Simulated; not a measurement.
# Si: from a guess to a relaxed structure, part 2 of 4

Aim: relax a trial structure of Si and see where it ends.

DFT PBE, scalar-relativistic, plane waves, PAW.

## (3) Rough relaxation on the coarse mesh

input.yaml

```yaml
crystal:
  lattice:
    - [-2.47404514, 2.47404514, 6.74782974]
    - [2.47404514, -2.47404514, 6.74782974]
    - [2.47404514, 2.47404514, -6.74782974]
  atoms:
    - { symbol: Si, position: [0.78711204, 0.78711204, 0.57422408] }
    - { symbol: Si, position: [0.21288796, 0.21288796, 0.42577592] }
    - { symbol: Si, position: [0.53711204, 0.46288796, 0.5] }
    - { symbol: Si, position: [0.96288796, 0.03711204, 0.5] }
    - { symbol: Si, position: [0.96288796, 0.46288796, 0.92577592] }
    - { symbol: Si, position: [0.53711204, 0.03711204, 0.07422408] }
    - { symbol: Si, position: [0.21288796, 0.78711204, 0.0] }
    - { symbol: Si, position: [0.78711204, 0.21288796, 0.0] }
    - { symbol: Si, position: [0.375, 0.625, 0.75] }
    - { symbol: Si, position: [0.875, 0.625, 0.25] }
    - { symbol: Si, position: [0.375, 0.125, 0.75] }
    - { symbol: Si, position: [0.375, 0.625, 0.25] }
basis:
  ecutwfc: 420
kpoints:
  mp_grid: { grid: [6, 6, 6] }
hamiltonian:
  xc: pbe
scf:
  occupations: { method: gaussian, width: 0.1 }
  lower_state_search: "off"
output:
  forces: true
  stress: true
  eigenvalues: true
relax:
  adjacent_minimum: "off"
  f_tol: 0.04
  max_steps: 70
  cell: { stress_tol: 0.4 }
```

Started as:

```sh
$ dft run input.yaml --threads 1 --pin off --max-ram 2560MiB --backend cpu --events-out ev --progress --plain --runs-dir out
```

Output:

```text
Warning: RAYON_NUM_THREADS=1 ignored (pool sized by the plan → 1); use --threads N
basis.fft_grid_basis auto: the FFT boxes are laid along the combinations [[1, 0, 1], [0, 1, 1], [0, 0, 1]] of the cell's own vectors, 4.948, 4.948 and 7.601 Å long. The dense box has 36×36×54 points. Along the cell's own vectors, as sized, it would have 54×54×54, 2.25 times as many. Of the 16 symmetry operations that the crystal satisfies within crystal.symmetry.tolerance (time reversal apart; of a slab, those that keep its plane) the dense box along the cell's own vectors carries 16, and the one as laid loses 12 of those. basis.fft_grid_basis: typed keeps the cell's own vectors: state it where this run's energies or levels are differenced outside the engine with another run's, or held beside a run that keeps those vectors.
Engine: dft, aarch64-unknown-linux-gnu
Pseudopotentials: kind: paw
Pseudopotential: Si, paw, valence charge 4, recommended cutoff 420 eV (normal), Si.paw
Functional definition: PBE
  parameter kappa = 0.804
  parameter beta = 0.06672455060314922
  exchange = pbe_x(kappa = kappa, mu = beta*pi^2/3)
  correlation = pbe_c(beta = beta)
Crystal: 12 atoms, lattice volume = 165.211 Å³
Basis set: ecut = 420 eV, 3251 PW (Γ), FFT grids on a1+a3, a2+a3, a3, exchange–correlation on 72×72×108 points (8 copies of the dense FFT grid, shifted against one another)
Bands: 36, of which v1, the nominal top of the filled ones, is band 24 counted from 1 (23 counted from 0)
Symmetry: 16 space group operations
Space group: I41/amd (ITA 141), of the structure as read, at distance tolerance 5.5e-5 Å
k-points: 30 of 216
Non-local potential: Si, projectors of the file, l = 0: 2, l = 1: 2, l = 2: 2
PAW form: soft (Blöchl's): semilocal exchange-correlation on the pseudo side does not see the compensation charge
PAW one-centre angular grid: Si, 110 points (default); XC on 64 Gauss nodes
Initial density: superposition of atomic densities (neutral atoms: chi_scale 0, normalization atom), corrected by the library's trained network
Initial wavefunctions: pseudopotential atomic-orbital guess
Functional: x = pbe(κ = 0.804, μ = 0.2195149727645171), c = pbe(β = 0.06672455060314922)
SCF iter   1: F=—  HF=-7616.945976 eV  |F-HF|=—  |Δ(HF+E_count)|=         —  Δρ=3.76e-3  dr2=3.48e-2  ethr=1.77e-3  ⟨swp⟩=10.4  Hψ=6618  notcnv=0  defer=9
preconditioner: auto → Kerker (q_TF=auto, 2.220 Å⁻¹)  [metal: Δε(μ)=0.075 eV  Ē_g=8.715 eV  σ=0.100 eV  W_gap=0.40  n_scr=32 (ndim 8)  ℏωp=20.0 eV  f_vac=0.000  D(μ)=3.99/eV (n_scr^D=32)]
SCF iter   2: F=—  HF=-7616.943938 eV  |F-HF|=—  |Δ(HF+E_count)|=   2.04e-3  Δρ=2.11e-3  dr2=9.55e-3  ethr=7.24e-5  ⟨swp⟩=2.2  Hψ=1648  notcnv=0  defer=13
SCF iter   3: F=—  HF=-7616.943009 eV  |F-HF|=—  |Δ(HF+E_count)|=   9.29e-4  Δρ=2.57e-4  dr2=8.54e-5  ethr=1.99e-5  ⟨swp⟩=2.5  Hψ=1541  notcnv=0  defer=13
SCF iter   4: F=—  HF=-7616.943132 eV  |F-HF|=—  |Δ(HF+E_count)|=   1.23e-4  Δρ=6.82e-5  dr2=7.82e-6  ethr=1.78e-7  ⟨swp⟩=2.2  Hψ=1660  notcnv=0  defer=13
SCF iter   5: F=—  HF=-7616.943134 eV  |F-HF|=—  |Δ(HF+E_count)|=   2.12e-6  Δρ=1.40e-5  dr2=5.50e-7  ethr=1.63e-8  ⟨swp⟩=2.3  Hψ=1648  notcnv=0  defer=13
SCF iter   6: F=-7616.943135 eV  HF=-7616.943135 eV  |F-HF|=1.51e-9  |Δ(HF+E_count)|=   1.27e-7  Δρ=3.07e-6  dr2=3.30e-8  ethr=2.08e-10  ⟨swp⟩=11.4  Hψ=5511  notcnv=0
SCF 1 converged in 6 iterations: F = -7616.943135 eV  dr2 = 3.30e-8
relax step   1: F+E_penalty+E_count = -7616.94313458 eV  Δ(F+E_penalty+E_count) = +0.000e0 eV  max|allowed force component| = 1.978e0 eV/Å  Δτ_max = 0.0000 Å  P = +50.920 GPa  Ω = 165.211 Å³  (6 SCF iters, dr2 threshold 1.00e-7 eV, accepted)
Crystal: 12 atoms, lattice volume = 188.008 Å³
Basis set: ecut = 420 eV, 3663 PW (Γ), FFT grids on a1+a3, a2+a3, a3, exchange–correlation on 72×72×108 points (8 copies of the dense FFT grid, shifted against one another)
Initial density: handed on by an earlier stage of this run
Initial wavefunctions: those handed on with the density
iter 1 solved again at ethr=7.53e-4 eV; its pass at ethr=3.10e-3 eV (dr2=3.62e-1 eV) is discarded
SCF iter   1: F=—  HF=-7622.513631 eV  |F-HF|=—  |Δ(HF+E_count)|=         —  Δρ=1.02e-2  dr2=3.61e-1  ethr=7.53e-4  ⟨swp⟩=1.5  Hψ=6585  notcnv=0
preconditioner: auto → Kerker (q_TF=auto, 2.173 Å⁻¹)  [metal: Δε(μ)=0.044 eV  Ē_g=8.160 eV  σ=0.100 eV  W_gap=0.24  n_scr=32 (ndim 8)  ℏωp=18.8 eV  f_vac=0.000  D(μ)=2.69/eV (n_scr^D=10)]
SCF iter   2: F=—  HF=-7622.420053 eV  |F-HF|=—  |Δ(HF+E_count)|=   9.36e-2  Δρ=5.91e-3  dr2=1.22e-1  ethr=7.53e-4  ⟨swp⟩=1.0  Hψ=1080  notcnv=0
SCF iter   3: F=—  HF=-7622.383677 eV  |F-HF|=—  |Δ(HF+E_count)|=   3.64e-2  Δρ=1.10e-3  dr2=4.99e-3  ethr=2.54e-4  ⟨swp⟩=2.6  Hψ=1817  notcnv=0
SCF iter   4: F=—  HF=-7622.384552 eV  |F-HF|=—  |Δ(HF+E_count)|=   8.75e-4  Δρ=2.96e-4  dr2=2.96e-4  ethr=1.04e-5  ⟨swp⟩=2.2  Hψ=1669  notcnv=0
SCF iter   5: F=—  HF=-7622.384683 eV  |F-HF|=—  |Δ(HF+E_count)|=   1.31e-4  Δρ=9.44e-5  dr2=2.00e-5  ethr=6.17e-7  ⟨swp⟩=2.4  Hψ=1793  notcnv=0
SCF iter   6: F=-7622.384704 eV  HF=-7622.384704 eV  |F-HF|=3.00e-7  |Δ(HF+E_count)|=   2.12e-5  Δρ=1.40e-5  dr2=8.68e-7  ethr=2.50e-9  ⟨swp⟩=6.8  Hψ=5915  notcnv=0
SCF 2 converged in 6 iterations: F = -7622.384704 eV  dr2 = 8.68e-7
relax step   2: F+E_penalty+E_count = -7622.38470361 eV  Δ(F+E_penalty+E_count) = -5.442e0 eV  max|allowed force component| = 6.195e-1 eV/Å  Δτ_max = 0.0344 Å  P = +21.536 GPa  Ω = 188.008 Å³  energy of the carried Pulay correction = -5.187e-3 eV  (6 SCF iters, dr2 threshold 1.20e-6 eV, accepted)
Crystal: 12 atoms, lattice volume = 206.048 Å³
Basis set: ecut = 420 eV, 4073 PW (Γ), FFT grids on a1+a3, a2+a3, a3, exchange–correlation on 72×72×108 points (8 copies of the dense FFT grid, shifted against one another)
iter 1 solved again at ethr=2.41e-4 eV; its pass at ethr=3.10e-3 eV (dr2=1.16e-1 eV) is discarded
SCF iter   1: F=—  HF=-7624.171521 eV  |F-HF|=—  |Δ(HF+E_count)|=         —  Δρ=6.03e-3  dr2=1.16e-1  ethr=2.41e-4  ⟨swp⟩=1.3  Hψ=6057  notcnv=0
preconditioner: auto → Kerker (q_TF=auto, 2.140 Å⁻¹)  [metal: Δε(μ)=0.037 eV  Ē_g=7.801 eV  σ=0.100 eV  W_gap=0.20  n_scr=32 (ndim 8)  ℏωp=17.9 eV  f_vac=0.000  D(μ)=2.61/eV (n_scr^D=10)]
SCF iter   2: F=—  HF=-7624.142832 eV  |F-HF|=—  |Δ(HF+E_count)|=   2.87e-2  Δρ=3.62e-3  dr2=4.43e-2  ethr=2.41e-4  ⟨swp⟩=1.0  Hψ=1080  notcnv=0
SCF iter   3: F=—  HF=-7624.130318 eV  |F-HF|=—  |Δ(HF+E_count)|=   1.25e-2  Δρ=6.52e-4  dr2=2.06e-3  ethr=9.24e-5  ⟨swp⟩=2.8  Hψ=1881  notcnv=0
SCF iter   4: F=—  HF=-7624.130942 eV  |F-HF|=—  |Δ(HF+E_count)|=   6.25e-4  Δρ=1.65e-4  dr2=1.09e-4  ethr=4.28e-6  ⟨swp⟩=2.5  Hψ=1715  notcnv=0
SCF iter   5: F=—  HF=-7624.130985 eV  |F-HF|=—  |Δ(HF+E_count)|=   4.30e-5  Δρ=5.84e-5  dr2=9.04e-6  ethr=2.28e-7  ⟨swp⟩=2.1  Hψ=1771  notcnv=0
SCF iter   6: F=-7624.130998 eV  HF=-7624.130998 eV  |F-HF|=4.65e-8  |Δ(HF+E_count)|=   1.26e-5  Δρ=8.14e-6  dr2=2.96e-7  ethr=2.50e-9  ⟨swp⟩=9.0  Hψ=5478  notcnv=0
SCF 3 converged in 6 iterations: F = -7624.130998 eV  dr2 = 2.96e-7
relax step   3: F+E_penalty+E_count = -7624.13099788 eV  Δ(F+E_penalty+E_count) = -1.746e0 eV  max|allowed force component| = 2.159e-1 eV/Å  Δτ_max = 0.0217 Å  P = +7.726 GPa  Ω = 206.048 Å³  energy of the carried Pulay correction = -8.844e-3 eV  (6 SCF iters, dr2 threshold 1.20e-6 eV, accepted)
Crystal: 12 atoms, lattice volume = 217.103 Å³
Basis set: ecut = 420 eV, 4217 PW (Γ), FFT grids on a1+a3, a2+a3, a3, exchange–correlation on 72×72×108 points (8 copies of the dense FFT grid, shifted against one another)
iter 1 solved again at ethr=1.31e-4 eV; its pass at ethr=3.10e-3 eV (dr2=6.28e-2 eV) is discarded
SCF iter   1: F=—  HF=-7624.558134 eV  |F-HF|=—  |Δ(HF+E_count)|=         —  Δρ=4.51e-3  dr2=6.35e-2  ethr=1.31e-4  ⟨swp⟩=1.4  Hψ=6167  notcnv=0
preconditioner: auto → Kerker (q_TF=auto, 2.122 Å⁻¹)  [metal: Δε(μ)=0.025 eV  Ē_g=7.590 eV  σ=0.100 eV  W_gap=0.14  n_scr=32 (ndim 8)  ℏωp=17.5 eV  f_vac=0.000  D(μ)=2.25/eV (n_scr^D=10)]
SCF iter   2: F=—  HF=-7624.544841 eV  |F-HF|=—  |Δ(HF+E_count)|=   1.33e-2  Δρ=2.70e-3  dr2=2.34e-2  ethr=1.31e-4  ⟨swp⟩=1.0  Hψ=1080  notcnv=0
SCF iter   3: F=—  HF=-7624.538765 eV  |F-HF|=—  |Δ(HF+E_count)|=   6.08e-3  Δρ=4.07e-4  dr2=7.92e-4  ethr=4.89e-5  ⟨swp⟩=2.9  Hψ=1890  notcnv=0
SCF iter   4: F=—  HF=-7624.539008 eV  |F-HF|=—  |Δ(HF+E_count)|=   2.43e-4  Δρ=1.09e-4  dr2=5.94e-5  ethr=1.65e-6  ⟨swp⟩=2.5  Hψ=1757  notcnv=0
SCF iter   5: F=—  HF=-7624.539052 eV  |F-HF|=—  |Δ(HF+E_count)|=   4.36e-5  Δρ=4.17e-5  dr2=6.10e-6  ethr=1.24e-7  ⟨swp⟩=2.1  Hψ=1752  notcnv=0
SCF iter   6: F=-7624.539060 eV  HF=-7624.539060 eV  |F-HF|=1.35e-8  |Δ(HF+E_count)|=   7.98e-6  Δρ=6.51e-6  dr2=1.92e-7  ethr=2.50e-9  ⟨swp⟩=8.6  Hψ=5472  notcnv=0
SCF 4 converged in 6 iterations: F = -7624.539060 eV  dr2 = 1.92e-7
relax step   4: F+E_penalty+E_count = -7624.53905961 eV  Δ(F+E_penalty+E_count) = -4.081e-1 eV  max|allowed force component| = 5.201e-2 eV/Å  Δτ_max = 0.0292 Å  P = +1.460 GPa  Ω = 217.103 Å³  energy of the carried Pulay correction = -1.092e-2 eV  (6 SCF iters, dr2 threshold 1.20e-6 eV, accepted)
Crystal: 12 atoms, lattice volume = 220.451 Å³
Basis set: ecut = 420 eV, 4291 PW (Γ), FFT grids on a1+a3, a2+a3, a3, exchange–correlation on 72×72×108 points (8 copies of the dense FFT grid, shifted against one another)
iter 1 solved again at ethr=6.85e-6 eV; its pass at ethr=3.10e-3 eV (dr2=3.29e-3 eV) is discarded
SCF iter   1: F=—  HF=-7624.557565 eV  |F-HF|=—  |Δ(HF+E_count)|=         —  Δρ=1.03e-3  dr2=3.51e-3  ethr=6.85e-6  ⟨swp⟩=2.3  Hψ=5372  notcnv=0
preconditioner: auto → Kerker (q_TF=auto, 2.116 Å⁻¹)  [metal: Δε(μ)=0.026 eV  Ē_g=7.533 eV  σ=0.100 eV  W_gap=0.15  n_scr=32 (ndim 8)  ℏωp=17.3 eV  f_vac=0.000  D(μ)=2.48/eV (n_scr^D=10)]
SCF iter   2: F=—  HF=-7624.556793 eV  |F-HF|=—  |Δ(HF+E_count)|=   7.72e-4  Δρ=6.22e-4  dr2=1.33e-3  ethr=6.85e-6  ⟨swp⟩=1.0  Hψ=1080  notcnv=0
SCF iter   3: F=—  HF=-7624.556446 eV  |F-HF|=—  |Δ(HF+E_count)|=   3.47e-4  Δρ=1.04e-4  dr2=5.78e-5  ethr=2.77e-6  ⟨swp⟩=2.8  Hψ=1872  notcnv=0
SCF iter   4: F=—  HF=-7624.556476 eV  |F-HF|=—  |Δ(HF+E_count)|=   3.07e-5  Δρ=2.84e-5  dr2=3.71e-6  ethr=1.20e-7  ⟨swp⟩=2.3  Hψ=1689  notcnv=0
SCF iter   5: F=-7624.556480 eV  HF=-7624.556480 eV  |F-HF|=4.28e-7  |Δ(HF+E_count)|=   3.09e-6  Δρ=1.06e-5  dr2=3.55e-7  ethr=2.50e-9  ⟨swp⟩=7.5  Hψ=5063  notcnv=0
SCF 5 converged in 5 iterations: F = -7624.556480 eV  dr2 = 3.55e-7
relax step   5: F+E_penalty+E_count = -7624.55647999 eV  Δ(F+E_penalty+E_count) = -1.742e-2 eV  max|allowed force component| = 7.505e-3 eV/Å  Δτ_max = 0.0060 Å  P = -0.034 GPa  Ω = 220.451 Å³  energy of the carried Pulay correction = -1.152e-2 eV  (5 SCF iters, dr2 threshold 1.20e-6 eV, accepted)
Basis set: ecut = 420 eV, 4291 PW (Γ), FFT grids on a1+a3, a2+a3, a3, exchange–correlation on 72×72×120 points (8 copies of the dense FFT grid, shifted against one another)
Initial wavefunctions: pseudopotential atomic-orbital guess (no wavefunctions were taken with the density)
iter 1 solved again at ethr=4.29e-7 eV; its pass at ethr=3.10e-3 eV (dr2=2.06e-4 eV) is discarded
SCF iter   1: F=—  HF=-7624.615442 eV  |F-HF|=—  |Δ(HF+E_count)|=         —  Δρ=4.07e-4  dr2=3.62e-5  ethr=4.29e-7  ⟨swp⟩=3.0  Hψ=9351  notcnv=0
preconditioner: auto → Kerker (q_TF=auto, 2.116 Å⁻¹)  [metal: Δε(μ)=0.028 eV  Ē_g=7.535 eV  σ=0.100 eV  W_gap=0.15  n_scr=32 (ndim 8)  ℏωp=17.3 eV  f_vac=0.000  D(μ)=2.48/eV (n_scr^D=10)]
SCF iter   2: F=—  HF=-7624.615765 eV  |F-HF|=—  |Δ(HF+E_count)|=   3.24e-4  Δρ=2.17e-4  dr2=1.09e-5  ethr=7.54e-8  ⟨swp⟩=2.9  Hψ=1907  notcnv=0
SCF iter   3: F=—  HF=-7624.615887 eV  |F-HF|=—  |Δ(HF+E_count)|=   1.22e-4  Δρ=6.24e-6  dr2=6.31e-8  ethr=2.28e-8  ⟨swp⟩=2.0  Hψ=1808  notcnv=0
SCF iter   4: F=—  HF=-7624.615905 eV  |F-HF|=—  |Δ(HF+E_count)|=   1.78e-5  Δρ=9.55e-7  dr2=2.38e-9  ethr=1.60e-11  ⟨swp⟩=8.8  Hψ=5149  notcnv=0
SCF iter   5: F=-7624.615905 eV  HF=-7624.615905 eV  |F-HF|=1.70e-10  |Δ(HF+E_count)|=   1.51e-9  Δρ=2.77e-7  dr2=2.69e-10  ethr=4.96e-12  ⟨swp⟩=2.2  Hψ=3588  notcnv=0
SCF 6 converged in 5 iterations: F = -7624.615905 eV  dr2 = 2.69e-10
relax step   6: F+E_penalty+E_count = -7624.61590506 eV  Δ(F+E_penalty+E_count) = -5.943e-2 eV  max|allowed force component| = 8.550e-3 eV/Å  Δτ_max = 0.0000 Å  P = +0.224 GPa  Ω = 220.451 Å³  stress off target by 3.92e-1 GPa  SCF on the basis re-selected at this cell (its energy is not comparable with the rows above)  (5 SCF iters)
basis re-selected at this cell: Δ(F+E_penalty+E_count) = -5.943e-2 eV, ΔP = +0.258 GPa vs the last step (what re-selecting the basis moved, of the pressure what is left beyond the Pulay correction that the steps carried, after the strain that the cell walked since its last selection, with what the two solves' SCF thresholds leave and, on support functions, any second-order correction that the steps lacked; it is no measure of the basis error at this ecutwfc). The dense FFT grid was sized anew with the basis: this SCF ran on 36×36×60 points, the steps before it on 36×36×54, so part of this shift can come from that change (see relax.cell in the input reference). This SCF's stress stands 3.92e-1 GPa from its target on what of the cell is left free (relax.cell.stress_tol is 4.00e-1 GPa) and its largest allowed force component is 8.55e-3 eV/Å (relax.f_tol is 4.00e-2 eV/Å): within both
SCF converged after 5 iterations
Free energy (F): -7624.615905 eV
Harris-Foulkes:  -7624.615905 eV  (|F-HF|=1.70e-10)
Internal energy: -7624.603501 eV  (E = F + TS)
E sigma→0 (E₀):  -7624.609703 eV
Entropy (-TS):   -0.012404 eV (-1.034 meV/atom)
Fermi energy:    7.189197 eV
--- Per-component energies (eV) ---
  E_band       = 98.063220
  E_kinetic    = 482.034543
  E_local      = -265.194028  (includes V_loc(G=0)·N_el)
  E_nonlocal   = 308.554272
  E_hartree    = 80.549682
  E_xc         = -663.191725
  E_vxc        = -562.117731  (∫ρ·V_xc dr)
  E_paw        = -6149.691416  (= ΣΔE_a)
  E_vpaw       = -26.313386  (= ΣTr[D̂ρ^β])
  E_aug_tail   = 0.000079  (compensation charges beyond the density's cutoff)
  E_ewald      = -1417.664908
  E_smearing   = -0.012404  (= −TS)
  E_closure    = 0.000000  (closes the sum)
  Σ components = -7624.615905   (vs F -7624.615905, Δ=0.00e0)
--- Forces (eV/Å), atoms counted from 1 ---
  atom   1  Si    -0.00855006    -0.00855006     0.00000000
  atom   2  Si     0.00855006     0.00855006     0.00000000
  atom   3  Si     0.00855006    -0.00855006     0.00000000
  atom   4  Si    -0.00855006     0.00855006    -0.00000000
  atom   5  Si     0.00855006     0.00855006     0.00000000
  atom   6  Si    -0.00855006    -0.00855006     0.00000000
  atom   7  Si    -0.00855006     0.00855006     0.00000000
  atom   8  Si     0.00855006    -0.00855006    -0.00000000
  atom   9  Si    -0.00000000    -0.00000000     0.00000000
  atom  10  Si    -0.00000000     0.00000000     0.00000000
  atom  11  Si     0.00000000    -0.00000000     0.00000000
  atom  12  Si    -0.00000000    -0.00000000    -0.00000000
  max |Σ_I F_I| component: 1.73e-17 eV/Å
--- Stress (GPa, compression-positive) ---
        0.139468       0.000000       0.000000
        0.000000       0.139468      -0.000000
        0.000000       0.000000       0.392150
  P = ⅓ Tr σ = 0.2237 GPa (2.237 kbar)
--- Band table (eV; the first three rows and the last of 30) ---
  k-point 0: bands = ["-5.5626", "-3.9922", "-2.9419", "-1.0237", "-1.0237", "-0.3999", "-0.3999", "-0.0109", "0.8359", "1.1044", "2.5079", "2.8302", "2.8302", "3.4624", "3.7143", "3.9745", "3.9745", "4.0717", "4.7928", "5.2288", "5.3738", "5.3738", "5.5747", "6.0689", "6.0926", "6.0926", "7.1020", "9.0326", "9.6817", "9.8372", "9.9135", "9.9135", "10.5294", "11.0350", "12.5626", "12.5626"]
  k-point 1: bands = ["-5.3008", "-3.7319", "-2.9324", "-1.6844", "-1.6266", "-1.4654", "-0.5318", "0.8481", "1.4246", "1.7096", "2.2341", "2.5721", "2.6321", "3.3011", "3.4995", "3.7746", "3.8668", "4.0939", "5.1422", "5.3968", "5.5619", "5.5856", "5.6386", "6.2822", "6.8566", "7.0098", "8.0264", "9.5415", "9.6440", "9.9214", "10.0230", "10.7892", "10.7945", "11.0282", "11.6545", "11.6808"]
  k-point 2: bands = ["-4.5319", "-3.0420", "-2.9444", "-2.4490", "-2.2829", "-2.2165", "-1.1544", "-0.3290", "0.3860", "1.4080", "2.6661", "2.9309", "3.2723", "3.6875", "4.0752", "4.2131", "4.4879", "5.1303", "5.2887", "5.8760", "6.0018", "6.4070", "6.8550", "7.5270", "7.8138", "7.8205", "8.0042", "8.7908", "9.4201", "9.5522", "9.7487", "9.7940", "10.6480", "10.6776", "11.1112", "11.1519"]
  k-point 29: bands = ["-5.0569", "-5.0569", "-1.3098", "-1.3098", "-1.2692", "-1.2692", "0.2506", "0.2506", "1.4888", "1.4888", "1.8174", "1.8174", "2.1430", "2.1430", "3.9945", "3.9945", "4.3825", "4.3825", "4.4409", "4.4409", "5.0427", "5.0427", "7.3769", "7.3769", "7.6069", "7.6069", "8.2402", "8.2402", "9.2462", "9.2462", "9.3842", "9.3842", "11.0334", "11.0334", "11.2843", "11.2843"]
--- Relaxed structure (5 steps of the walk, 5 accepted, 1 SCFs on fresh bases) ---
  F+E_penalty+E_count = -7624.61590506 eV   max|allowed force component| = 8.550e-3 eV/Å   (the final SCF, on the basis selected at the relaxed cell)
  cell:  # Å, volume = 220.4511 Å³
    - [-2.654027832859233, 2.654027832859233, 7.824226170905054]
    - [2.654027832859233, -2.654027832859233, 7.824226170905054]
    - [2.654027832859233, 2.654027832859233, -7.824226170905054]
  atoms:
    - { symbol: Si, position: [0.7740764596323588, 0.7740764596323588, 0.5481529192647178] }
    - { symbol: Si, position: [0.2259235403676411, 0.2259235403676411, 0.4518470807352822] }
    - { symbol: Si, position: [0.5240764596323588, 0.4759235403676412, 0.5] }
    - { symbol: Si, position: [0.9759235403676413, 0.0240764596323588, 0.5000000000000001] }
    - { symbol: Si, position: [0.9759235403676414, 0.47592354036764123, 0.9518470807352825] }
    - { symbol: Si, position: [0.5240764596323588, 0.02407645963235891, 0.04815291926471779] }
    - { symbol: Si, position: [0.22592354036764106, 0.7740764596323588, 0.0] }
    - { symbol: Si, position: [0.7740764596323588, 0.22592354036764106, 0.0] }
    - { symbol: Si, position: [0.37500000000000006, 0.625, 0.75] }
    - { symbol: Si, position: [0.8749999999999998, 0.6249999999999999, 0.24999999999999997] }
    - { symbol: Si, position: [0.3750000000000001, 0.125, 0.7500000000000001] }
    - { symbol: Si, position: [0.375, 0.625, 0.24999999999999997] }
```

Wall time 76 s (1 thread of Arm Neoverse V2, shared host); peak memory 0.5 GiB.

Step by step:

| step | energy from step 1 (eV/cell) | largest force component (eV/Å) | pressure (GPa) | volume (Å³) |
| --- | --- | --- | --- | --- |
| 1 | 0.0000 | 1.9784 | 50.92 | 165.21 |
| 2 | -5.4416 | 0.6195 | 21.54 | 188.01 |
| 3 | -7.1879 | 0.2159 | 7.73 | 206.05 |
| 4 | -7.5959 | 0.0520 | 1.46 | 217.10 |
| 5 | -7.6133 | 0.0075 | -0.03 | 220.45 |
| 6 | -7.6728 | 0.0086 | 0.22 | 220.45 |

Step 1 is the start. Step 6 repeats the geometry before it on a plane-wave basis chosen anew for that cell, so its energy need not be comparable with the rows above.

Lengths and angles in the start's conventional setting:

|  | before | after | change |
| --- | --- | --- | --- |
| a (Å) | 4.948 | 5.308 | +7.3 % |
| b (Å) | 4.948 | 5.308 | +7.3 % |
| c (Å) | 13.496 | 15.648 | +16.0 % |
| volume (Å³/atom) | 13.77 | 18.37 | +33.4 % |
| shortest distance (Å) | 2.107 | 2.398 | +13.8 % |
| space group (0.01 Å) | I4_1/amd | I4_1/amd | same |

The run keeps the 16 symmetry operations of the start, so it could not have lowered the symmetry.

(Part 2 of 4 ends here.)
